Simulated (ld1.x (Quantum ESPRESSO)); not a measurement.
# Pseudopotential generation for germanium: PAW, LDA (PW92)

Aim: build the potential from the settings below, then test how well it stands in for the atom: other configurations, scattering, ghost states and the plane-wave cutoff that it needs.

Program: ld1.x (Quantum ESPRESSO) 7.5. Reference atom: LDA (PW92), scalar-relativistic, spherical and spin-unpolarised. All values are calculated.

## Step 1: Starting point

The settings as typed:

* element: germanium (Ge, Z = 32)
* type: PAW
* frozen core: [Ar]
* valence charge: 14
* reference configuration: 3d10 4s2 4p2
* partial waves: 4s (bound): rcut 1.95, rcutus 2.10 bohr; 4s channel at -0.05 Ry: rcut 1.95, rcutus 2.10 bohr; 4p (bound): rcut 1.70, rcutus 2.05 bohr; 4p channel at 0.55 Ry: rcut 1.70, rcutus 2.05 bohr; 3d (bound): rcut 0.65, rcutus 0.85 bohr; 3d channel at -0.55 Ry: rcut 0.65, rcutus 0.85 bohr
* local potential: all-electron potential smoothed inside 1.05 bohr (lloc = -1)
* core correction: Bessel-smoothed model core inside 0.65 bohr
* augmentation charge: BESSEL, radius 0.70 bohr

## Step 2: The generation run

Input file Ge.in:

```
 &input
   title='Ge', zed=32., rel=1, dft='PW', iswitch=3,
   config='[Ar] 3d10 4s2 4p2',
   nld=3, rlderiv=2.30, eminld=-4.0, emaxld=5.0, deld=0.02
 /
 &inputp
   pseudotype=3, lpaw=.true., tm=.true., lloc=-1, rcloc=1.05,
   nlcc=.true., new_core_ps=.true., rcore=0.65,
   which_augfun='BESSEL', rmatch_augfun=0.70,
   file_pseudopw='Ge.UPF', file_wfcaegen='ae.wfc', file_wfcncgen='nc.wfc', file_beta='beta', file_chi='chi', file_wfcusgen='us.wfc'
 /
6
4S  1  0   2.00   0.00  1.95  2.10  0.0
4S  1  0   0.00  -0.05  1.95  2.10  0.0
4P  2  1   2.00   0.00  1.70  2.05  0.0
4P  2  1   0.00   0.55  1.70  2.05  0.0
3D  3  2  10.00   0.00  0.65  0.85  0.0
3D  3  2   0.00  -0.55  0.65  0.85  0.0
 &test
   configts(1)='3d10 4s2 4p2'
 /
```

Started as:

```console
$ ld1.x < Ge.in > Ge.out
```

The output, Ge.out (without the banner and most projector matrices):

```text
     Program LD1 v.7.5
     --------------------------- All-electron run ----------------------------

     Ge
     scalar relativistic calculation

     atomic number is 32.00
     dft =PW   lsd =0 sic =0 latt =0  beta=0.20 tr2=1.0E-14
     Exchange-correlation= PW
                           (   1   4   0   0   0   0   0)
     mesh =1207 r(mesh) = 100.41023 a.u. xmin = -7.00 dx = 0.01250
     1 Ry =  13.60569312 eV, c = 137.03599908

     n l     nl                  e(Ry)          e(Ha)          e(eV)
     1 0     1S 1( 2.00)      -804.1600      -402.0800    -10941.1542
     2 0     2S 1( 2.00)      -100.6525       -50.3263     -1369.4476
     2 1     2P 1( 6.00)       -88.0554       -44.0277     -1198.0551
     3 0     3S 1( 2.00)       -12.3286        -6.1643      -167.7390
     3 1     3P 1( 6.00)        -8.4807        -4.2403      -115.3856
     3 2     3D 1(10.00)        -2.1726        -1.0863       -29.5594
     4 0     4S 1( 2.00)        -0.8780        -0.4390       -11.9457
     4 1     4P 1( 2.00)        -0.2974        -0.1487        -4.0467

     final scf error:  4.4E-15 reached in  30 iterations

     Etot =   -4191.798606 Ry,   -2095.899303 Ha,  -57032.325467 eV

     Ekin =    4266.105442 Ry,    2133.052721 Ha,   58043.321479 eV
     Encl =  -10108.759696 Ry,   -5054.379848 Ha, -137536.682276 eV
     Eh   =    1803.887856 Ry,     901.943928 Ha,   24543.144598 eV
     Exc  =    -153.032209 Ry,     -76.516104 Ha,   -2082.109269 eV

     normalization and overlap integrals

     s(1S/1S) =  1.000000  <r> =   0.0471  <r2> =    0.0030  r(max) =   0.0309
     s(2S/2S) =  1.000000  <r> =   0.2104  <r2> =    0.0522  r(max) =   0.1754
     s(2P/2P) =  1.000000  <r> =   0.1839  <r2> =    0.0414  r(max) =   0.1418
     s(3S/3S) =  1.000000  <r> =   0.6254  <r2> =    0.4515  r(max) =   0.5402
     s(3P/3P) =  1.000000  <r> =   0.6478  <r2> =    0.4946  r(max) =   0.5402
     s(3D/3D) =  1.000000  <r> =   0.7371  <r2> =    0.6984  r(max) =   0.5012
     s(4S/4S) =  1.000000  <r> =   2.1062  <r2> =    5.1381  r(max) =   1.7277
     s(4P/4P) =  1.000000  <r> =   2.8795  <r2> =    9.9101  r(max) =   2.1908

     ------------------------ End of All-electron run ------------------------

     --------------------- Generating PAW atomic setup --------------------

      Generating local potential from pseudized AE potential:
      Matching radius rcloc =   1.0500

      Local pseudo, rcloc= 1.061 Estimated cut-off energy=    21.84 Ry

      Computing core charge for nlcc:

       r > 0.65 : true rho core
      Core charge pseudized with two Bessel functions
      Integrated core pseudo-charge :  10.11
      Wfc-us  4S rcutus= 2.084  Estimated cut-off energy=    10.83 Ry
      Wfc-us  4S rcutus= 2.084  Estimated cut-off energy=    12.81 Ry
      Wfc-us  4P rcutus= 2.032  Estimated cut-off energy=    17.89 Ry
      Wfc-us  4P rcutus= 2.032  Estimated cut-off energy=    19.37 Ry
      Wfc-us  3D rcutus= 0.847  Estimated cut-off energy=   160.16 Ry
      Wfc-us  3D rcutus= 0.847  Estimated cut-off energy=   169.05 Ry

     Required augmentation: BESSEL   radius:    0.700000
     Suggested rho cutoff for augmentation: 201.24 Ry

     Estimated PAW energy = -309.389748 Ryd

     The PAW screened D coefficients
     3.37666     2.63754     0.00000     0.00000     0.00000     0.00000
     2.63754     2.06502     0.00000     0.00000     0.00000     0.00000
     0.00000     0.00000     0.50296     0.54768     0.00000     0.00000
     0.00000     0.00000     0.54768     0.59846     0.00000     0.00000
     0.00000     0.00000     0.00000     0.00000    -6.31808    -3.83119
     0.00000     0.00000     0.00000     0.00000    -3.83119    -2.31360

     The PAW descreened D coefficients (US)
    -4.91907    -3.75197     0.00000     0.00000     0.00000     0.00000
    -3.75197    -2.86697     0.00000     0.00000     0.00000     0.00000
     0.00000     0.00000    -0.92077    -0.99909     0.00000     0.00000
     0.00000     0.00000    -0.99909    -1.08318     0.00000     0.00000
     0.00000     0.00000     0.00000     0.00000    -1.08061    -0.37436
     0.00000     0.00000     0.00000     0.00000    -0.37436    -0.04584

     ------------------- End of pseudopotential generation -------------------

     [... the all-electron block is printed once more ...]


     Computing logarithmic derivative in   2.28881
     Computing logarithmic derivative in   2.28881
     Computing the partial wave expansion
     R is outside the sphere for l=    0 j= 0.00
     R is outside the sphere for l=    0 j= 0.00
     R is outside the sphere for l=    1 j= 0.00
     R is outside the sphere for l=    1 j= 0.00
     R is outside the sphere for l=    2 j= 0.00
     R is outside the sphere for l=    2 j= 0.00

     ---------------------- Testing the pseudopotential ----------------------

     Ge
     scalar relativistic calculation

     atomic number is 32.00   valence charge is 14.00
     dft = SLA  PW   NOGX NOGC   lsd =0 sic =0 latt =0  beta=0.20 tr2=1.0E-14
     mesh =1207 r(mesh) = 100.41023 xmin = -7.00 dx = 0.01250

     n l     nl             e AE (Ry)        e PS (Ry)    De AE-PS (Ry)
     3 2     3D   1(10.00)       -2.17258       -2.17262        0.00005
     1 0     4S   1( 2.00)       -0.87799       -0.87799        0.00000
     2 1     4P   1( 2.00)       -0.29743       -0.29743        0.00000

     eps = 1.1E-16  iter =  6

     Etot =   -4191.798606 Ry,   -2095.899303 Ha,  -57032.325467 eV
     Etotps =  -309.389924 Ry,    -154.694962 Ha,   -4209.464355 eV

     Ekin =     314.905730 Ry,     157.452865 Ha,    4284.510730 eV
     Encl =    -642.051182 Ry,    -321.025591 Ha,   -8735.551347 eV
     Ehrt =     170.787672 Ry,      85.393836 Ha,    2323.684654 eV
     Ecxc =    -153.032144 Ry,     -76.516072 Ha,   -2082.108392 eV
     (Ecc =     -24.958620 Ry,     -12.479310 Ha,    -339.579323 eV)

     ---------------------- End of pseudopotential test ----------------------
```

It took 4.1 s on 1 thread of Neoverse-V1, shared host. This counts the later configuration tests of the new file too.

All-electron and pseudo partial waves u(r) = r·R(r), from the program's wave files:

```csv
r (bohr),3d AE,3d PS,4p AE,4p PS
0.105,0.1842,0.0237,0.1509,0.0051
0.210,0.6139,0.1658,0.0277,0.0201
0.315,0.9534,0.4460,-0.1517,0.0443
0.420,1.1187,0.7688,-0.2424,0.0767
0.525,1.1483,0.9997,-0.2402,0.1158
0.630,1.0980,1.0685,-0.1777,0.1600
0.735,1.0091,1.0092,-0.0848,0.2077
0.840,0.9058,0.9058,0.0185,0.2570
0.945,0.8012,0.8012,0.1207,0.3063
1.050,0.7019,0.7019,0.2156,0.3543
1.155,0.6110,0.6110,0.3002,0.3996
1.260,0.5295,0.5295,0.3733,0.4416
1.365,0.4574,0.4574,0.4351,0.4795
1.470,0.3942,0.3942,0.4862,0.5129
1.575,0.3392,0.3392,0.5273,0.5419
1.680,0.2915,0.2915,0.5595,0.5663
1.785,0.2503,0.2503,0.5839,0.5863
1.890,0.2147,0.2147,0.6013,0.6018
1.995,0.1842,0.1842,0.6126,0.6126
2.100,0.1578,0.1578,0.6188,0.6188
2.205,0.1352,0.1352,0.6205,0.6205
2.310,0.1158,0.1158,0.6185,0.6185
2.415,0.0992,0.0992,0.6132,0.6132
2.520,0.0849,0.0849,0.6053,0.6053
2.625,0.0727,0.0727,0.5952,0.5952
2.730,0.0622,0.0622,0.5833,0.5833
```

(Continued in part 2 of 2.)
